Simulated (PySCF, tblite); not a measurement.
# C4H3BF2O: geometry, infrared bands and NMR shifts

What infrared bands and NMR shifts should C4H3BF2O (`FB(F)c1ccco1`) show?

Programs: tblite 0.8.0 and PySCF 2.14.0, with density-fitted response routines of our own. Each step states its level of theory. These are calculated values for one molecule in the gas phase, unless marked as measured. Atoms are numbered from 0 throughout.

## 1. The molecule as given

11 atoms, charge 0, multiplicity 1; geometry from: force field or distance geometry start.

Bonds of the start (Å): F0–B1 1.48, B1–F2 1.46, B1–C3 1.56, C3–C4 1.39, C4–C5 1.40, C5–C6 1.39, C6–O7 1.31, O7–C3 1.31, C4–H8 1.09, C5–H9 1.07, C6–H10 1.08.

## 2. Geometry optimisation with GFN2-xTB

What the job is given:

```
{"job": {"kind": "relax", "xc": "GFN2-xTB", "basis": "xTB"}, "charge": 0, "multiplicity": 1}
F      2.739200     0.319800     1.447400
B      2.100100     0.051200     0.144300
F      2.898800     0.063200    -1.072000
C      0.547600     0.157700    -0.004400
C     -0.297100    -0.929100     0.202500
C     -1.579900    -0.411500    -0.034300
C     -1.439500     0.931300    -0.346100
O     -0.160300     1.216400    -0.303900
H     -0.043800    -1.954600     0.462000
H     -2.464900    -1.000000     0.042800
H     -2.294700     1.558200    -0.564200
```

Launch:

```console
$ OMP_NUM_THREADS=1 python probes_run.py task.json out
```

The driver reads the jobs from task.json and runs them one after another.

Log:

```text
step      E/eV     max force
  0    -677.35555    4.006
  1    -678.00005    2.909
  2    -678.22966    3.033
  3    -678.33825    0.986
  4    -678.39549    0.502
  5    -678.43241    0.438
  6    -678.44015    0.254
  7    -678.44679    0.202
  8    -678.44958    0.158
  9    -678.45161    0.130
 10    -678.45247    0.082
 11    -678.45291    0.073
 12    -678.45329    0.062
 13    -678.45380    0.066
 14    -678.45439    0.096
 15    -678.45501    0.093
 16    -678.45590    0.087
 17    -678.45774    0.135
 18    -678.46134    0.223
 19    -678.46635    0.366
 20    -678.47606    0.403
 21    -678.48998    0.314
 22    -678.49463    0.776
 23    -678.50946    0.450
 24    -678.52559    0.357
 25    -678.55501    0.783
 26    -678.58872    0.545
 27    -678.60758    0.610
 28    -678.62699    0.423
 29    -678.63899    0.522
 30    -678.65251    0.468
 31    -678.66823    0.520
 32    -678.67839    0.461
 33    -678.69166    0.557
 34    -678.70597    0.247
 35    -678.71399    0.248
 36    -678.71961    0.197
 37    -678.72358    0.169
 38    -678.72557    0.150
 39    -678.72750    0.125
 40    -678.72954    0.161
 41    -678.73152    0.172
 42    -678.73352    0.100
 43    -678.73510    0.095
 44    -678.73626    0.115
 45    -678.73754    0.103
 46    -678.73846    0.096
 47    -678.73920    0.068
 48    -678.73982    0.095
 49    -678.74024    0.061
 50    -678.74058    0.062
 51    -678.74091    0.045
 52    -678.74122    0.057
 53    -678.74141    0.056
 54    -678.74152    0.045
 55    -678.74164    0.033
 56    -678.74184    0.039
 57    -678.74209    0.041
 58    -678.74233    0.045
 59    -678.74245    0.032
 60    -678.74250    0.023
 61    -678.74254    0.022
 62    -678.74257    0.020
 63    -678.74259    0.011
 64    -678.74260    0.006
```

Relaxation path: (not every step is listed)

| step | energy from step 0 (eV) | largest force (eV/Å) |
| --- | --- | --- |
| 0 | 0.0000 | 4.0058 |
| 1 | -0.6445 | 2.9091 |
| 2 | -0.8741 | 3.0329 |
| 3 | -0.9827 | 0.9862 |
| 4 | -1.0399 | 0.5016 |
| 5 | -1.0769 | 0.4381 |
| 6 | -1.0846 | 0.2535 |
| 7 | -1.0912 | 0.2019 |
| 8 | -1.0940 | 0.1578 |
| 13 | -1.0983 | 0.0662 |
| 18 | -1.1058 | 0.2231 |
| 23 | -1.1539 | 0.4503 |
| 28 | -1.2714 | 0.4231 |
| 33 | -1.3361 | 0.5571 |
| 38 | -1.3700 | 0.1504 |
| 43 | -1.3795 | 0.0948 |
| 48 | -1.3843 | 0.0945 |
| 53 | -1.3859 | 0.0559 |
| 58 | -1.3868 | 0.0448 |
| 59 | -1.3869 | 0.0321 |
| 60 | -1.3869 | 0.0228 |
| 61 | -1.3870 | 0.0216 |
| 62 | -1.3870 | 0.0200 |
| 63 | -1.3870 | 0.0107 |
| 64 | -1.3871 | 0.0058 |

Distances of close pairs at the start and the end, largest changes first:

| bond | before (Å) | after (Å) | change (Å) |
| --- | --- | --- | --- |
| F0–B1 | 1.476 | 1.322 | -0.154 |
| B1–F2 | 1.455 | 1.318 | -0.137 |
| C3–O7 | 1.308 | 1.361 | +0.052 |
| B1–C3 | 1.563 | 1.534 | -0.029 |
| C5–C6 | 1.386 | 1.367 | -0.018 |
| C6–O7 | 1.311 | 1.329 | +0.018 |
| C4–H8 | 1.088 | 1.071 | -0.017 |
| C6–H10 | 1.083 | 1.073 | -0.010 |

The next job starts from the end point, and lists it.

## 3. Vibrational analysis with GFN2-xTB

What the job is given:

```
{"job": {"kind": "ir", "xc": "GFN2-xTB", "basis": "xTB"}, "charge": 0, "multiplicity": 1}
F      2.774509    -0.807768     0.676527
B      2.091066     0.167667     0.102878
F      2.827864     1.161893    -0.349896
C      0.562029     0.110094    -0.007798
C     -0.322431    -0.862850     0.420431
C     -1.611713    -0.426359     0.072434
C     -1.435244     0.781039    -0.544449
O     -0.148649     1.109575    -0.596985
H     -0.054229    -1.770487     0.921378
H     -2.539192    -0.930332     0.250270
H     -2.138586     1.470198    -0.970752
```

Log:

```text
mode    cm-1     km/mol
  1      75.5      0.10
  2     117.7      0.32
  3     144.8      0.54
  4     330.2      8.57
  5     401.1      4.37
  6     505.9     85.52
  7     583.4     15.59
  8     589.3     10.60
  9     652.9     12.73
 10     793.3     12.87
 11     833.8      6.93
 12     860.8      0.02
 13     861.4      3.23
 14     899.0     25.49
 15    1039.2     22.57
 16    1074.1     29.03
 17    1115.2     52.72
 18    1156.6     69.20
 19    1227.9      6.73
 20    1270.3    333.80
 21    1310.6    417.49
 22    1380.4     21.47
 23    1417.2    260.35
 24    1539.1     95.14
 25    3161.6      1.26
 26    3184.2      5.68
 27    3194.0      7.97
```

Hardware: 1 thread of Arm Neoverse V1, shared host.

Which atoms move in the most intense modes:

| cm⁻¹ | km/mol | atoms |
| --- | --- | --- |
| 506 | 85.5 | B1 72 % |
| 1074 | 29.0 | H9 46 %, H10 15 %, C3 12 % |
| 1115 | 52.7 | H8 24 %, H10 21 %, O7 15 %, C6 14 % |
| 1157 | 69.2 | H10 34 %, O7 20 %, B1 11 % |
| 1270 | 333.8 | B1 72 %, F0 15 %, F2 10 % |
| 1311 | 417.5 | B1 39 %, C3 24 %, C4 16 % |
| 1417 | 260.4 | C3 35 %, C6 26 %, C5 16 % |
| 1539 | 95.1 | C3 24 %, C6 23 %, C4 23 %, C5 21 % |

## 4. Nuclear shieldings: PBE0/pcSseg-1

Settings changed since step 3:

```diff
@@ -1,2 +1,2 @@
-{"job": {"kind": "ir", "xc": "GFN2-xTB", "basis": "xTB"}, "charge": 0, "multiplicity": 1}
+{"job": {"kind": "nmr", "xc": "PBE0", "basis": "pcSseg-1"}, "charge": 0, "multiplicity": 1}
 F      2.774509    -0.807768     0.676527
```

Level: GIAO PBE0/pcSseg-1 NMR shielding, non-relativistic, gas phase.

Log:

```text
coarse grid: 10552 points
cycle   1  E = -453.4307918746  dE =  1.475e+00  |g| = 6.900e-01  |ddm| = 3.158e+00
cycle   2  E = -453.3694493854  dE =  6.134e-02  |g| = 9.640e-01  |ddm| = 8.738e-01
cycle   3  E = -453.5108927564  dE = -1.414e-01  |g| = 6.122e-02  |ddm| = 4.857e-01
cycle   4  E = -453.5113955423  dE = -5.028e-04  |g| = 3.845e-02  |ddm| = 6.475e-02
cycle   5  E = -453.5116868696  dE = -2.913e-04  |g| = 1.151e-02  |ddm| = 3.272e-02
cycle   6  E = -453.5117123287  dE = -2.546e-05  |g| = 4.465e-03  |ddm| = 1.224e-02
cycle   7  E = -453.5117167104  dE = -4.382e-06  |g| = 8.850e-04  |ddm| = 3.688e-03
final grid: 106576 points
cycle   8  E = -453.5765774763  dE = -4.810e-05  |g| = 1.014e-02  |ddm| = 2.588e-02
cycle   9  E = -453.5765469869  dE =  3.049e-05  |g| = 1.641e-02  |ddm| = 1.428e-02
cycle  10  E = -453.5765952641  dE = -4.828e-05  |g| = 2.045e-03  |ddm| = 9.962e-03
cycle  11  E = -453.5765962269  dE = -9.629e-07  |g| = 3.206e-04  |ddm| = 1.885e-03
cycle  12  E = -453.5765962456  dE = -1.866e-08  |g| = 1.423e-04  |ddm| = 3.035e-04
cycle  13  E = -453.5765962502  dE = -4.641e-09  |g| = 3.314e-05  |ddm| = 1.268e-04
cycle  14  E = -453.5765962505  dE = -2.394e-10  |g| = 1.268e-05  |ddm| = 3.653e-05
converged SCF energy = -453.5765962505

GIAO shielding tensors (ppm)
atom      isotropic    diamagn.    paramagn.     s11        s22        s33       span
  0 F      269.527     467.565    -198.039    125.619    313.919    369.041    243.422
  1 B       80.477     193.428    -112.952     74.553     82.587     84.289      9.736
  2 F      263.376     466.785    -203.409    113.851    298.224    378.052    264.201
  3 C       35.500     254.711    -219.210    -31.079     28.967    108.613    139.692
  4 C       47.275     254.244    -206.969    -56.614     37.131    161.310    217.924
  5 C       68.769     255.779    -187.010    -16.343     59.993    162.658    179.000
  6 C       30.220     251.671    -221.451    -50.514     32.942    108.232    158.746
  7 O       14.278     396.121    -381.843   -157.729    -70.883    271.446    429.175
  8 H       23.889      32.169      -8.281     22.100     22.827     26.739      4.639
  9 H       24.877      31.184      -6.307     22.926     25.840     25.865      2.939
 10 H       23.810      29.660      -5.849     20.913     25.045     25.474      4.560
```

It took 16 s on 1 thread of Arm Neoverse V1, shared host; peak memory 0.71 GiB.

The references, computed at this level on geometries of the same kind, shield at (ppm): 1H TMS 31.72, 13C TMS 186.9, 19F CFCl3 170.9, 17O H2O 336.1, 11B BF3·OEt2 100.1. Their shielding less the atom's gives the shift. The references are single molecules in the gas phase, so shifts against H2O, NH3, PH3, H3PO4 or CFCl3 are not on the usual liquid scales and can be off by tens of ppm. Atoms listed in one row are averaged.

| atoms | environment | σ (ppm) | δ (ppm) | δ scaled to CDCl3 |
| --- | --- | --- | --- | --- |
| C6 | aromatic CH next to the ring oxygen | 30.2 | 156.7 | 151.0 |
| C3 | substituted aromatic carbon next to the ring oxygen | 35.5 | 151.4 | 145.9 |
| C4 | aromatic CH | 47.3 | 139.6 | 134.4 |
| C5 | aromatic CH | 68.8 | 118.2 | 113.4 |
| H10 | hydrogen on an aromatic CH next to the ring oxygen | 23.81 | 7.91 | 7.56 |
| H8 | hydrogen on an aromatic CH | 23.89 | 7.83 | 7.49 |
| H9 | hydrogen on an aromatic CH | 24.88 | 6.84 | 6.55 |
| F0, F2 | fluorine bonded to B | 266.5 | -95.5 | – |
| B1 | boron bonded to C, 2 F | 80.5 | 19.6 | – |
| O7 | aromatic ring oxygen | 14.3 | 321.8 | – |

The scaled column applies a straight-line fit of computed shieldings to shifts measured in CDCl3, and one for carbons that bear F (root-mean-square error 0.16 ppm for H, 1.9 ppm for C).

The run also stored atomic charges by several schemes (e):

| atoms | Mulliken | IAO | Hirshfeld | ESP fit |
| --- | --- | --- | --- | --- |
| F0, F2 | -0.29 | -0.32 | -0.14 | -0.30 |
| B1 | 0.73 | 0.70 | 0.29 | 0.72 |
| C3 | -0.01 | -0.05 | -0.04 | -0.13 |
| C4 | -0.13 | -0.16 | -0.06 | -0.11 |
| C5 | -0.16 | -0.23 | -0.08 | -0.30 |
| C6 | 0.18 | 0.04 | 0.03 | 0.06 |
| O7 | -0.36 | -0.20 | -0.05 | -0.16 |

Mayer bond orders: F0–B1 1.10, B1–F2 1.13, B1–C3 1.00, C3–C4 1.50, C4–C5 1.31, C5–C6 1.54, C6–O7 1.14, O7–C3 1.00.

Ring of atoms C3, C4, C5, C6, O7: NICS(0) -11.8, NICS(1) -11.0, NICS(1)zz -28.1 ppm (means of both faces).

## 5. What came out

```
                                                                 quantity                           value
                                strongest single infrared mode (GFN2-xTB)           1311 cm⁻¹, 417 km/mol
                                             zero-point energy (GFN2-xTB)                   42.5 kcal/mol
                                   13C shifts against TMS (PBE0/pcSseg-1)  156.7, 151.4, 139.6, 118.2 ppm
                                    1H shifts against TMS (PBE0/pcSseg-1)            7.91, 7.83, 6.84 ppm
19F shifts against CFCl3 (PBE0/pcSseg-1, means over atoms taken as alike)                       -95.5 ppm
                              11B shifts against BF3·OEt2 (PBE0/pcSseg-1)                        19.6 ppm
                                   17O shifts against H2O (PBE0/pcSseg-1)                       321.8 ppm
```

In words: Over 64 steps the energy fell by 1.387 eV; of the close pairs, F0–B1 changed most, 1.476 to 1.322 Å. No mode is imaginary among the 27: a minimum at this level. The strongest single mode, at 1311 cm⁻¹, is carried by B1, C3, C4. GFN2-xTB is a fitted tight-binding method: band positions and strengths are rough. Its intensities can rank the bands wrongly. At PBE0/pcSseg-1: The widest tensor belongs to O7: span 429 ppm, with a paramagnetic part of -382 ppm. NICS(1)zz of -28 ppm above the planar ring from C3 marks a diatropic (aromatic) ring current.
